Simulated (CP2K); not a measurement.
**singlet GaHClO−: levels of theory compared**

Wanted: a comparison of 4 runs (BLYP-D3(BJ)/DZVP-MOLOPT-SR-GTH, PBE/DZVP-MOLOPT-SR-GTH, PBE/TZV2P-MOLOPT-PBE-GTH, revPBE-D3(BJ)/TZV2P-MOLOPT-PBE-GTH) of singlet GaHClO−. 

The calculation is run with CP2K 2026.2.

## (1) The molecule

GaHClO− has 4 atoms, charge -1, and is taken as a singlet. As SMILES of the parent species, `[O][GaH][Cl]`. The coordinates come from a PBE0-D4/def2-TZVP relaxation. That shape belongs to the parent species and isn't relaxed for this state.

Bond lengths: O1–Ga2 1.796 Å, Ga2–Cl3 2.128 Å, Ga2–H4 1.543 Å. Angles: O1–Ga2–Cl3 112.7°, O1–Ga2–H4 122.7°, Cl3–Ga2–H4 124.6°.

## (2) The energy at BLYP-D3(BJ)/DZVP-MOLOPT-SR-GTH (core potential) (run 1)

Input file mol.inp:

```
&FORCE_EVAL
  METHOD QUICKSTEP
  &DFT
    BASIS_SET_FILE_NAME BASIS_MOLOPT
    POTENTIAL_FILE_NAME GTH_POTENTIALS
    CHARGE -1
    MULTIPLICITY 1
    ! Quickstep
    &QS
      METHOD GPW
      EPS_DEFAULT 1.0E-10
    &END QS
    &MGRID
      CUTOFF 400
      REL_CUTOFF 50
      NGRIDS 4
    &END MGRID
    ! isolated system
    &POISSON
      PERIODIC NONE
      POISSON_SOLVER WAVELET
    &END POISSON
    ! SCF settings
    &SCF
      SCF_GUESS ATOMIC
      EPS_SCF 1.0E-06
      MAX_SCF 150
      ADDED_MOS 5
      &DIAGONALIZATION
        ALGORITHM STANDARD
      &END DIAGONALIZATION
      &MIXING
        METHOD BROYDEN_MIXING
        ALPHA 0.3
        NBUFFER 8
      &END MIXING
    &END SCF
    &XC
      &XC_FUNCTIONAL BLYP
      &END XC_FUNCTIONAL
      &VDW_POTENTIAL
        POTENTIAL_TYPE PAIR_POTENTIAL
        &PAIR_POTENTIAL
          TYPE DFTD3(BJ)
          PARAMETER_FILE_NAME dftd3.dat
          REFERENCE_FUNCTIONAL BLYP
          R_CUTOFF 15
        &END PAIR_POTENTIAL
      &END VDW_POTENTIAL
    &END XC
    &PRINT
      &MOMENTS
        PERIODIC F
        REFERENCE COM
        MAX_MOMENT 1
      &END MOMENTS
      &MO ON
        ENERGIES T
        OCCUPATION_NUMBERS T
        NDIGITS 6
        &EACH
          QS_SCF 0
        &END EACH
        ADD_LAST NUMERIC
      &END MO
      &HIRSHFELD OFF
      &END HIRSHFELD
    &END PRINT
  &END DFT
  &SUBSYS
    &CELL
      ABC [angstrom] 13 13 13
      PERIODIC NONE
    &END CELL
    &COORD
      O     -1.739800    -0.117700    -0.212200
      Ga     0.030900     0.144300    -0.061200
      Cl     1.050700    -1.557300     0.708800
      H      0.713700     1.470500    -0.455700
    &END COORD
    &TOPOLOGY
      &CENTER_COORDINATES
      &END CENTER_COORDINATES
    &END TOPOLOGY
    &KIND O
      BASIS_SET DZVP-MOLOPT-SR-GTH-q6
      POTENTIAL GTH-BLYP-q6
    &END KIND
    &KIND Ga
      BASIS_SET DZVP-MOLOPT-SR-GTH-q13
      POTENTIAL GTH-BLYP-q13
    &END KIND
    &KIND Cl
      BASIS_SET DZVP-MOLOPT-SR-GTH-q7
      POTENTIAL GTH-BLYP-q7
    &END KIND
    &KIND H
      BASIS_SET DZVP-MOLOPT-SR-GTH-q1
      POTENTIAL GTH-BLYP-q1
    &END KIND
  &END SUBSYS
&END FORCE_EVAL

&GLOBAL
  PROJECT mol
  RUN_TYPE ENERGY
  PRINT_LEVEL MEDIUM
&END GLOBAL
```

On the command line:

```console
$ OMP_NUM_THREADS=1 cp2k.psmp mol.inp > mol.out
```

What it wrote:

```text
CP2K| version string:                                       CP2K version 2026.2
[...]
 GLOBAL| Method name                                                        CP2K
[...]
 GLOBAL| Run type                                                         ENERGY
[...]
 DFT| Spin restricted Kohn-Sham (RKS) calculation                            RKS
 DFT| Multiplicity                                                             1
[...]
 DFT| Charge                                                                  -1
[...]
 FUNCTIONAL| BECKE88:
 FUNCTIONAL| LYP:
[...]
 QS| Method:                                                                 GPW
[...]
 QS| Density cutoff [a.u.]:                                                200.0
[...]
 QS| Relative density cutoff [a.u.]:                                        25.0
[...]
                             - Atoms:                                          4
[...]
                             - Spherical basis functions:                     56
[...]
 Number of electrons:                                                         28
[...]
     1 NoMix/Diag. 0.30E+00    9.3     1.39875382      -106.0475542922 -1.06E+02
[...]
    53 Broy./Diag. 0.30E+00   10.2     0.00000088      -106.0053200963  7.58E-07
  *** SCF run converged in    53 steps ***
[...]
  Overlap energy of the core charge distribution:               0.00000018031742
  Self energy of the core charge distribution:               -174.13782803193780
  Core Hamiltonian energy:                                     49.49451464070120
  Hartree energy:                                              35.73071087525876
  Exchange-correlation energy:                                -17.08745321676954
  Dispersion energy:                                           -0.00526454389462
  Total energy:                                              -106.00532009632460
[...]
                     Mulliken Population Analysis
 #  Atom  Element  Kind  Atomic population                           Net charge
       1     O        1          6.617340                             -0.617340
       2     Ga       2         13.111590                             -0.111590
       3     Cl       3          7.335429                             -0.335429
       4     H        4          0.935642                              0.064358
 # Total charge                             28.000000                 -1.000000
[...]
  Dipole moment [Debye]
    X=  0.4186189E+01 Y=  0.3437918E+00 Z=  0.4370351E+00  Total=      4.2229578
 ENERGY| Total FORCE_EVAL ( QS ) energy [hartree]           -106.005320096324596
[...]
```

Wall time 7.7 min (1 thread of Intel Xeon Platinum 8175M at 2.50GHz (Skylake/Cascade Lake), shared host); peak memory 2.8 GiB.

## (3) The energy at PBE/DZVP-MOLOPT-SR-GTH (core potential) (run 2)

Input file job.inp:

```
&GLOBAL
    PROJECT job
    RUN_TYPE ENERGY
    PRINT_LEVEL MEDIUM
&END
&FORCE_EVAL
    METHOD QS
    &DFT
        BASIS_SET_FILE_NAME BASIS_MOLOPT
        POTENTIAL_FILE_NAME GTH_POTENTIALS
        CHARGE -1
        &QS
            METHOD GPW
            EPS_DEFAULT 1.0E-10
        &END
        &MGRID
            CUTOFF 400
            REL_CUTOFF 50
            NGRIDS 4
        &END
        &POISSON
            PERIODIC NONE
            POISSON_SOLVER WAVELET
        &END
        ! SCF settings
        &SCF
            SCF_GUESS ATOMIC
            EPS_SCF 1.0E-06
            MAX_SCF 40
            &OT
                MINIMIZER DIIS
                PRECONDITIONER FULL_ALL
            &END
            &OUTER_SCF
                EPS_SCF 1.0E-06
                MAX_SCF 8
            &END
        &END
        &XC
            &XC_FUNCTIONAL PBE
            &END
        &END
        &PRINT
            &MOMENTS
                PERIODIC F
                REFERENCE COM
                MAX_MOMENT 1
            &END
            &MO_CUBES
                NLUMO 3
                NHOMO -1
                WRITE_CUBE F
            &END
            &HIRSHFELD OFF
            &END
        &END
    &END
    &SUBSYS
        ! vacuum box
        &CELL
            ABC 13 13 13
            PERIODIC NONE
        &END
        &COORD
            O     -1.739800    -0.117700    -0.212200
            Ga     0.030900     0.144300    -0.061200
            Cl     1.050700    -1.557300     0.708800
            H      0.713700     1.470500    -0.455700
        &END
        &TOPOLOGY
            &CENTER_COORDINATES
            &END
        &END
        &KIND O
            BASIS_SET DZVP-MOLOPT-SR-GTH-q6
            POTENTIAL GTH-PBE-q6
        &END
        &KIND Ga
            BASIS_SET DZVP-MOLOPT-SR-GTH-q13
            POTENTIAL GTH-PBE-q13
        &END
        &KIND Cl
            BASIS_SET DZVP-MOLOPT-SR-GTH-q7
            POTENTIAL GTH-PBE-q7
        &END
        &KIND H
            BASIS_SET DZVP-MOLOPT-SR-GTH-q1
            POTENTIAL GTH-PBE-q1
        &END
    &END
&END
```

On the command line:

```console
$ OMP_NUM_THREADS=1 cp2k.psmp -i job.inp -o job.out
```

What it wrote:

```text
CP2K| version string:                                       CP2K version 2026.2
[...]
 GLOBAL| Method name                                                        CP2K
[...]
 GLOBAL| Run type                                                         ENERGY
[...]
 DFT| Spin restricted Kohn-Sham (RKS) calculation                            RKS
 DFT| Multiplicity                                                             1
[...]
 DFT| Charge                                                                  -1
[...]
 FUNCTIONAL| PBE:
 QS| Method:                                                                 GPW
[...]
 QS| Density cutoff [a.u.]:                                                200.0
[...]
 QS| Relative density cutoff [a.u.]:                                        25.0
[...]
                             - Atoms:                                          4
[...]
                             - Spherical basis functions:                     56
[...]
 Number of electrons:                                                         28
[...]
     1 OT DIIS     0.15E+00    8.8     0.19202589      -104.7103671514 -1.05E+02
[...]
    36 OT DIIS     0.15E+00    8.8     0.00000080      -106.2151419171 -6.59E-11
  *** SCF run converged in    36 steps ***
[...]
  Overlap energy of the core charge distribution:               0.00000018078527
  Self energy of the core charge distribution:               -173.94436681438808
  Core Hamiltonian energy:                                     49.29609179479567
  Hartree energy:                                              35.56931412176019
  Exchange-correlation energy:                                -17.13618120006625
  Total energy:                                              -106.21514191711320
[...]
                     Mulliken Population Analysis
 #  Atom  Element  Kind  Atomic population                           Net charge
       1     O        1          6.624635                             -0.624635
       2     Ga       2         13.127371                             -0.127371
       3     Cl       3          7.325160                             -0.325160
       4     H        4          0.922834                              0.077166
 # Total charge                             28.000000                 -1.000000
[...]
  Dipole moment [Debye]
    X=  0.4254929E+01 Y=  0.4014637E+00 Z=  0.4451120E+00  Total=      4.2969428
[...]
 HOMO - LUMO gap [eV] :    2.873883
 ENERGY| Total FORCE_EVAL ( QS ) energy [hartree]           -106.215141917113201
[...]
```

Wall time 5.3 min (1 thread of Intel Xeon Platinum 8175M at 2.50GHz (Skylake/Cascade Lake), shared host); peak memory 1.5 GiB.

Run 3 isn't shown in full; the table further down has it.

## (4) The energy at revPBE-D3(BJ)/TZV2P-MOLOPT-PBE-GTH (core potential) (run 4)

Input file calc.inp:

```
&GLOBAL
 PROJECT calc
 RUN_TYPE ENERGY
 PRINT_LEVEL MEDIUM
&END
&FORCE_EVAL
 METHOD Quickstep
 &DFT
  BASIS_SET_FILE_NAME BASIS_MOLOPT_UZH
  POTENTIAL_FILE_NAME POTENTIAL_UZH
  CHARGE -1
  MULTIPLICITY 1
  ! Quickstep
  &QS
   METHOD GPW
   EPS_DEFAULT 1.0E-10
  &END
  ! plane-wave cutoff in Ry
  &MGRID
   CUTOFF 400
   REL_CUTOFF 50
   NGRIDS 4
  &END
  &POISSON
   PERIODIC NONE
   POISSON_SOLVER WAVELET
  &END
  ! SCF settings
  &SCF
   SCF_GUESS ATOMIC
   EPS_SCF 1.0E-06
   MAX_SCF 150
   ADDED_MOS 3
   &DIAGONALIZATION
    ALGORITHM STANDARD
   &END
   &MIXING
    METHOD BROYDEN_MIXING
    ALPHA 0.3
    NBUFFER 8
   &END
  &END
  &XC
   &XC_FUNCTIONAL
    &PBE
     PARAMETRIZATION REVPBE
    &END
   &END
   &VDW_POTENTIAL
    POTENTIAL_TYPE PAIR_POTENTIAL
    &PAIR_POTENTIAL
     TYPE DFTD3(BJ)
     PARAMETER_FILE_NAME dftd3.dat
     REFERENCE_FUNCTIONAL revPBE
     R_CUTOFF 15
    &END
   &END
  &END
  ! extra output
  &PRINT
   &MOMENTS
    PERIODIC F
    REFERENCE COM
    MAX_MOMENT 1
   &END
   &MO ON
    ENERGIES T
    OCCUPATION_NUMBERS T
    NDIGITS 6
    &EACH
     QS_SCF 0
    &END
    ADD_LAST NUMERIC
   &END
   &HIRSHFELD OFF
   &END
  &END
 &END
 ! structure
 &SUBSYS
  ! box in angstrom
  &CELL
   ABC [angstrom] 13 13 13
   PERIODIC NONE
  &END
  &COORD
   SCALED T
   O    0.39267308   0.49428462   0.47394231
   Ga   0.52888077   0.51443846   0.48555769
   Cl   0.60732692   0.38354615   0.54478846
   H    0.58140385   0.61645385   0.45521154
  &END
  &KIND O
   BASIS_SET TZV2P-MOLOPT-PBE-GTH-q6
   POTENTIAL GTH-PBE-q6
  &END
  &KIND Ga
   BASIS_SET TZV2P-MOLOPT-PBE-GTH-q13
   POTENTIAL GTH-PBE-q13
  &END
  &KIND Cl
   BASIS_SET TZV2P-MOLOPT-PBE-GTH-q7
   POTENTIAL GTH-PBE-q7
  &END
  &KIND H
   BASIS_SET TZV2P-MOLOPT-PBE-GTH-q1
   POTENTIAL GTH-PBE-q1
  &END
 &END
&END
```

On the command line:

```console
$ OMP_NUM_THREADS=1 cp2k.psmp calc.inp > calc.out
```

What it wrote:

```text
CP2K| version string:                                       CP2K version 2026.2
[...]
 GLOBAL| Method name                                                        CP2K
[...]
 GLOBAL| Run type                                                         ENERGY
[...]
 DFT| Spin restricted Kohn-Sham (RKS) calculation                            RKS
 DFT| Multiplicity                                                             1
[...]
 DFT| Charge                                                                  -1
[...]
 FUNCTIONAL| PBE:
[...]
 QS| Method:                                                                 GPW
[...]
 QS| Density cutoff [a.u.]:                                                200.0
[...]
 QS| Relative density cutoff [a.u.]:                                        25.0
[...]
                             - Atoms:                                          4
[...]
                             - Spherical basis functions:                    113
[...]
 Number of electrons:                                                         28
[...]
     1 NoMix/Diag. 0.30E+00    8.8     1.65832230      -106.4038897666 -1.06E+02
[...]
    26 Broy./Diag. 0.30E+00    8.4     0.00000056      -106.3133952436 -9.50E-07
  *** SCF run converged in    26 steps ***
[...]
  Overlap energy of the core charge distribution:               0.00000018293634
  Self energy of the core charge distribution:               -173.94352828740926
  Core Hamiltonian energy:                                     49.28496171706693
  Hartree energy:                                              35.54304470122052
  Exchange-correlation energy:                                -17.19273414693416
  Dispersion energy:                                           -0.00513941049130
  Total energy:                                              -106.31339524361096
[...]
                     Mulliken Population Analysis
 #  Atom  Element  Kind  Atomic population                           Net charge
       1     O        1          6.695013                             -0.695013
       2     Ga       2         12.770846                              0.229154
       3     Cl       3          7.487800                             -0.487800
       4     H        4          1.046341                             -0.046341
 # Total charge                             28.000000                 -1.000000
[...]
  Dipole moment [Debye]
    X=  0.4513328E+01 Y=  0.3648161E+00 Z=  0.4935168E+00  Total=      4.5548635
 ENERGY| Total FORCE_EVAL ( QS ) energy [hartree]           -106.313395243610955
[...]
```

Run time: 3.8 min. Hardware: 1 thread of Intel Xeon Platinum 8175M at 2.50GHz (Skylake/Cascade Lake), shared host; peak memory 2.8 GiB.

## (5) All runs side by side

```
run                                                level  core potential  iteration cap  energy (Eh)  HOMO energy (eV)  LUMO energy (eV)  HOMO–LUMO gap (eV)  wall time
  1      BLYP-D3(BJ)/DZVP-MOLOPT-SR-GTH (core potential)        GTH-BLYP            150  -106.005320              1.10              3.95                2.84    7.7 min
  2              PBE/DZVP-MOLOPT-SR-GTH (core potential)         GTH-PBE             40  -106.215142              1.02              3.89                2.87    5.3 min
  3            PBE/TZV2P-MOLOPT-PBE-GTH (core potential)         GTH-PBE            100  -106.235612              0.56              3.39                2.83    3.8 min
  4  revPBE-D3(BJ)/TZV2P-MOLOPT-PBE-GTH (core potential)         GTH-PBE            150  -106.313395              0.65              3.49                2.84    3.8 min
```

## (6) Summary of results

| quantity | value |
| --- | --- |
| run 4: total energy | -106.31340 Eh |
| run 4: HOMO energy | 0.65 eV |
| run 4: LUMO energy | 3.49 eV |
| run 4: HOMO–LUMO gap (to an unbound level, set by the basis) | 2.84 eV |
| run 4: dispersion energy | -13.49 kJ/mol |

In words: The HOMO–LUMO gap runs from 2.83 eV (PBE/TZV2P-MOLOPT-PBE-GTH) to 2.87 eV (PBE/DZVP-MOLOPT-SR-GTH). The empty levels of an anion lie above zero and hang on the basis. Totals of different functionals can't be ranked against each other. In all runs the HOMO lies above zero, from self-interaction, a short basis or an electron that isn't bound. All runs together took 21 min, the longest 7.7 min.
